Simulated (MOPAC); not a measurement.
# PM3 run of CH5BClOSb (SMILES OC[BH][SbH][Cl])

What is the electrostatic solvation energy at fixed shape (COSMO, ethanol) of CH5BClOSb at PM3? 

The results are computed with MOPAC 23.2.5.

8 further runs of the same task are left out: 4 that didn't finish, 4 set aside as unsound or not needed.

## (1) The structure to begin with

CH5BClOSb: 10 atoms, total charge 0, spin state singlet. As SMILES, `OC[BH][SbH][Cl]`. The shape comes from a force field and isn't a relaxed structure. This is one conformer, not always the lowest.

Bond lengths: O1–C2 1.354 Å, C2–B3 1.574 Å, B3–Sb4 2.290 Å, Sb4–Cl5 2.468 Å, O1–H6 1.066 Å, C2–H7 1.111 Å, C2–H8 1.108 Å, B3–H9 1.240 Å, Sb4–H10 1.730 Å. Some angles: O1–C2–B3 110.0°, C2–B3–Sb4 121.9°, B3–Sb4–Cl5 88.5°, O1–C2–H7 113.7°, O1–C2–H8 109.2°, B3–C2–H7 108.9°, B3–C2–H8 107.7°, C2–O1–H6 106.1°, C2–B3–H9 121.0°, Sb4–B3–H9 116.9°.

## (2) Energy and gradient at PM3

Input file job.mop:

```
DISP BONDS GRADIENTS 1SCF PM3 AUX(PRECISION=6) T=10M THREADS=1
CH5BClOSb gradient

O     -1.618200 +1    -0.988300 +1     0.587800 +1
C     -0.328200 +1    -0.988700 +1     0.176100 +1
B      0.463100 +1     0.175400 +1     0.880200 +1
Sb     1.621500 +1     1.746800 +1    -0.316500 +1
Cl    -0.469900 +1     2.282600 +1    -1.512100 +1
H     -2.106800 +1    -0.224700 +1     0.027700 +1
H     -0.210600 +1    -0.888500 +1    -0.924500 +1
H      0.148400 +1    -1.944700 +1     0.469800 +1
H      0.559600 +1     0.227400 +1     2.115400 +1
H      2.024200 +1     0.551600 +1    -1.501000 +1
```

On the command line:

```console
$ mopac job.mop
```

job.out:

```text
MOPAC v23.2.5
PM3 CALCULATION RESULTS
[...]
           Empirical Formula: C H5 O B Sb Cl  =    10 atoms
      MOLECULAR POINT GROUP   :   C1
[...]
     SCF FIELD WAS ACHIEVED
[...]
                              SUM =          7.00748 KCAL/MOL = FINAL HEAT OF FORMATION
          TOTAL ENERGY            =      -1050.96306 EV
          ELECTRONIC ENERGY       =      -2959.66728 EV
          CORE-CORE REPULSION     =       1908.70422 EV
          COSMO AREA              =        150.17 SQUARE ANGSTROMS
          COSMO VOLUME            =        150.04 CUBIC ANGSTROMS
          GRADIENT NORM           =        192.86631          =       60.98968 PER ATOM
          IONIZATION POTENTIAL    =          9.912955 EV
          HOMO LUMO ENERGIES (EV) =         -9.913 -1.615
          NO. OF FILLED LEVELS    =         15
          MOLECULAR WEIGHT        =        201.0629         POINT GROUP:  C1
[...]
                             CARTESIAN COORDINATES
   1    O       -1.618200000    -0.988300000     0.587800000
   2    C       -0.328200000    -0.988700000     0.176100000
   3    B        0.463100000     0.175400000     0.880200000
   4   Sb        1.621500000     1.746800000    -0.316500000
   5   Cl       -0.469900000     2.282600000    -1.512100000
   6    H       -2.106800000    -0.224700000     0.027700000
   7    H       -0.210600000    -0.888500000    -0.924500000
   8    H        0.148400000    -1.944700000     0.469800000
   9    H        0.559600000     0.227400000     2.115400000
  10    H        2.024200000     0.551600000    -1.501000000
           Empirical Formula: C H5 O B Sb Cl  =    10 atoms
[...]
              NET ATOMIC CHARGES AND DIPOLE CONTRIBUTIONS
  ATOM NO.   TYPE          CHARGE      No. of ELECS.   s-Pop       p-Pop
    1          O          -0.257610        6.2576     1.82147     4.43614
    2          C           0.001533        3.9985     1.11884     2.87963
    3          B          -0.129925        3.1299     1.24749     1.88243
    4         Sb           0.502595        4.4974     1.93911     2.55830
    5         Cl          -0.366424        7.3664     1.98756     5.37887
    6          H           0.196520        0.8035     0.80348
    7          H           0.043109        0.9569     0.95689
    8          H           0.082957        0.9170     0.91704
    9          H           0.030994        0.9690     0.96901
   10          H          -0.103750        1.1037     1.10375
 DIPOLE           X         Y         Z       TOTAL
 POINT-CHG.     3.554    -0.106     1.707     3.944
 HYBRID        -0.708    -1.280    -0.657     1.603
 SUM            2.845    -1.386     1.050     3.335
[...]
 * JOB ENDED NORMALLY *
[...]
```

Wall time 0.04 s (1 thread of Arm Neoverse N1, shared host).

## (3) The charge distribution at PM3 (COSMO ethanol)

Input file mol.mop:

```
PM3 1SCF ESP MULLIK PI SINGLET EPS=24.9 SUPER AUX(PRECISION=6) T=10M THREADS=1
CH5BClOSb properties

O     -1.618200    -0.988300     0.587800
C     -0.328200    -0.988700     0.176100
B      0.463100     0.175400     0.880200
Sb     1.621500     1.746800    -0.316500
Cl    -0.469900     2.282600    -1.512100
H     -2.106800    -0.224700     0.027700
H     -0.210600    -0.888500    -0.924500
H      0.148400    -1.944700     0.469800
H      0.559600     0.227400     2.115400
H      2.024200     0.551600    -1.501000
```

On the command line:

```console
$ mopac mol.mop
```

mol.out:

```text
MOPAC v23.2.5
PM3 CALCULATION RESULTS
[...]
           Empirical Formula: C H5 O B Sb Cl  =    10 atoms
      MOLECULAR POINT GROUP   :   C1
[...]
     SCF FIELD WAS ACHIEVED
[...]
          FINAL HEAT OF FORMATION =         -1.34694 KCAL/MOL =      -5.63560 KJ/MOL
          VAN DER WAALS AREA      =        150.17 SQUARE ANGSTROMS
          DIELECTRIC ENERGY       =         -0.48037 EV
          COSMO AREA              =        150.17 SQUARE ANGSTROMS
          COSMO VOLUME            =        150.04 CUBIC ANGSTROMS
          IONIZATION POTENTIAL    =          9.820147 EV
          HOMO LUMO ENERGIES (EV) =         -9.820 -1.471
          NO. OF FILLED LEVELS    =         15
          MOLECULAR WEIGHT        =        201.0629         POINT GROUP:  C1
[...]
                             CARTESIAN COORDINATES
   1    O       -1.618200000    -0.988300000     0.587800000
   2    C       -0.328200000    -0.988700000     0.176100000
   3    B        0.463100000     0.175400000     0.880200000
   4   Sb        1.621500000     1.746800000    -0.316500000
   5   Cl       -0.469900000     2.282600000    -1.512100000
   6    H       -2.106800000    -0.224700000     0.027700000
   7    H       -0.210600000    -0.888500000    -0.924500000
   8    H        0.148400000    -1.944700000     0.469800000
   9    H        0.559600000     0.227400000     2.115400000
  10    H        2.024200000     0.551600000    -1.501000000
           Empirical Formula: C H5 O B Sb Cl  =    10 atoms
[...]
              NET ATOMIC CHARGES AND DIPOLE CONTRIBUTIONS
  ATOM NO.   TYPE          CHARGE      No. of ELECS.   s-Pop       p-Pop
    1          O          -0.309463        6.3095     1.81991     4.48955
    2          C           0.001329        3.9987     1.11868     2.88000
    3          B          -0.130038        3.1300     1.24275     1.88729
    4         Sb           0.680472        4.3195     1.93824     2.38129
    5         Cl          -0.531719        7.5317     1.98590     5.54582
    6          H           0.226728        0.7733     0.77327
    7          H           0.047961        0.9520     0.95204
    8          H           0.095096        0.9049     0.90490
    9          H           0.024920        0.9751     0.97508
   10          H          -0.105286        1.1053     1.10529
 DIPOLE           X         Y         Z       TOTAL
 POINT-CHG.     5.382    -0.357     2.449     5.924
 HYBRID        -0.628    -1.400    -0.607     1.650
 SUM            4.755    -1.757     1.842     5.393
[...]
 *     Error and normal termination messages reported in this calculation     *
 *                                                                            *
[...]
 * JOB ENDED NORMALLY                                                         *
[...]
```

Wall time 0.04 s (1 thread of Arm Neoverse N1, shared host).

Atomic charges (e):

```csv
atom,program's own,Mulliken
O1,-0.309,-0.325
C2,+0.001,-0.236
B3,-0.130,-0.006
Sb4,+0.680,+0.686
Cl5,-0.532,-0.591
H6,+0.227,+0.249
H7,+0.048,+0.111
H8,+0.095,+0.159
H9,+0.025,+0.050
H10,-0.105,-0.097
```

## (4) Results

Level: PM3.

| quantity | value |
| --- | --- |
| gas phase: total energy | -38.62218 Eh |
| gas phase: dipole moment | 3.33 D |
| gas phase: HOMO energy | -9.91 eV |
| gas phase: LUMO energy | -1.61 eV |
| gas phase: HOMO–LUMO gap | 8.30 eV |
| gas phase: heat of formation at this unrelaxed shape | 7.0 kcal/mol |
| gas phase: largest force on an atom | 5.253 eV/Å |
| COSMO, ethanol: dipole moment | 5.39 D |
| COSMO, ethanol: HOMO energy | -9.82 eV |
| COSMO, ethanol: LUMO energy | -1.47 eV |
| COSMO, ethanol: HOMO–LUMO gap | 8.35 eV |
| COSMO, ethanol: heat of formation | -1.3 kcal/mol |
| energy change from gas to solvent at fixed shape | -0.362 eV |

The solvent model (COSMO, ethanol) lowers the energy by 0.36 eV (−8.4 kcal/mol) at the same shape. It holds the electrostatic part alone, without cavity or dispersion terms. The largest force (gas phase) is 5.25 eV/Å: the shape isn't a stationary point for this species at this level. Mulliken charges (COSMO, ethanol) run from -0.59 on Cl5 to +0.69 on Sb4.
